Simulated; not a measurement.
# MgSe (rocksalt type): Wannier inputs, tried as typed

Aim: run 2 Wannier inputs for MgSe (rocksalt type) as typed, and read from each log whether it ends well.

Program: an electronic-structure code. Level of theory: plane waves, PAW; the settings change from run to run, as each input shows. These are calculated values, not measurements.

### 1 The starting structure

It takes space group Fm-3m (No. 225, cubic). Conventional cell: a = 5.473 Å, b = 5.473 Å, c = 5.473 Å, α = 90.00°, β = 90.00°, γ = 90.00°. Around Mg (site symmetry m-3m) lie 6 Se at 2.74 Å. Se (site symmetry m-3m) has 6 Mg at 2.74 Å as nearest neighbours.

As a file:

```cif
data_structure
_symmetry_space_group_name_H-M 'P 1'
_symmetry_Int_Tables_number 1
_cell_length_a 3.8697
_cell_length_b 3.8697
_cell_length_c 3.8697
_cell_angle_alpha 60.000
_cell_angle_beta 60.000
_cell_angle_gamma 60.000
_cell_volume 40.97
loop_
_atom_site_label
_atom_site_type_symbol
_atom_site_fract_x
_atom_site_fract_y
_atom_site_fract_z
_atom_site_occupancy
Mg1 Mg 0.00000 0.00000 0.00000 1
Se1 Se 0.50000 0.50000 0.50000 1
```

The cell was relaxed beforehand with r2SCAN; those runs aren't shown.

### 2 Input 1

Contents of input.yaml:

```yaml
crystal:
  lattice:
    - [0.0, 2.7362693762, 2.7362693762]
    - [2.7362693762, 0.0, 2.7362693762]
    - [2.7362693762, 2.7362693762, 0.0]
  atoms:
    - { symbol: Mg, position: [0.0, 0.0, 0.0] }
    - { symbol: Se, position: [0.5, 0.5, 0.5] }
kpoints:
  mp_grid: { grid: [6, 6, 6] }
  band_path:
    path:
      - [[0.0, 0.0, 0.0], [0.5, -4.655400595099e-35, 0.5], [0.625, 0.25, 0.625]]
      - [[0.375, 0.375, 0.75], [0.0, 0.0, 0.0], [0.5, 0.5, 0.5], [0.5, 0.25, 0.75], [0.5, -4.655400595099e-35, 0.5]]
    npoints: 10
hamiltonian:
  xc: pbe
scf:
  occupations: { method: fixed }
  n_extra_bands: 6
output:
  forces: false
  stress: false
  eigenvalues: true
  wannier:
    kmesh: [6, 6, 6]
    projections: [{ species: Se, l: p, shell: 4 }]
    minimise: true
    write_hr: true
    conv_tol: 1.0e-08
    max_iter: 1000
    disentanglement: { window: [15.42, -0.38] }
```

Command:

```
$ dft run input.yaml --threads 4 --pin off --max-ram 3686MiB --backend cpu --events-out ev --progress --plain --runs-dir out
```

What it wrote:

```text
Error: invalid value for `output.wannier.disentanglement.window`: [15.42, -0.38] eV must be finite with min < max
```

It took 0.05 s on 4 threads of Arm Neoverse V2, shared host; peak memory 0.074 GiB.

What is wrong: Refused before any calculation. The outer window runs backwards. Cure: put the lower energy first.

### 3 Input 2

Edit input.yaml of step 2 so:

```diff
@@ -26,3 +26,3 @@
     kmesh: [6, 6, 6]
-    projections: [{ species: Se, l: p, shell: 4 }]
+    projections: [{ species: Si, l: p }]
     minimise: true
@@ -31,2 +31 @@
     max_iter: 1000
-    disentanglement: { window: [15.42, -0.38] }
```

Command:

```
$ dft run input.yaml --threads 4 --pin off --max-ram 3686MiB --backend cpu --events-out ev --progress --plain --runs-dir out
```

What it wrote:

```text
Error: inconsistent input (output.wannier.projections[].species, crystal.atoms): output.wannier: Si is not a species of this cell
```

Wall time 0.05 s (4 threads of Arm Neoverse V2, shared host); peak memory 0.074 GiB.

What is wrong: The program refused the input. The projections name an element that isn't in the cell. To mend it, name an element of the cell.

### 4 Summary

| input | settings | ended | fault | time |
| --- | --- | --- | --- | --- |
| 1 | PBE, 3 functions, 6×6×6, window 15.42 to -0.38 eV | refused | the outer window runs backwards | 0.05 s |
| 2 | PBE, 0 functions, 6×6×6 | refused | the projections name an element that isn't in the cell | 0.05 s |

2 refused. No run passed without a fault or warning, so no result is quoted.
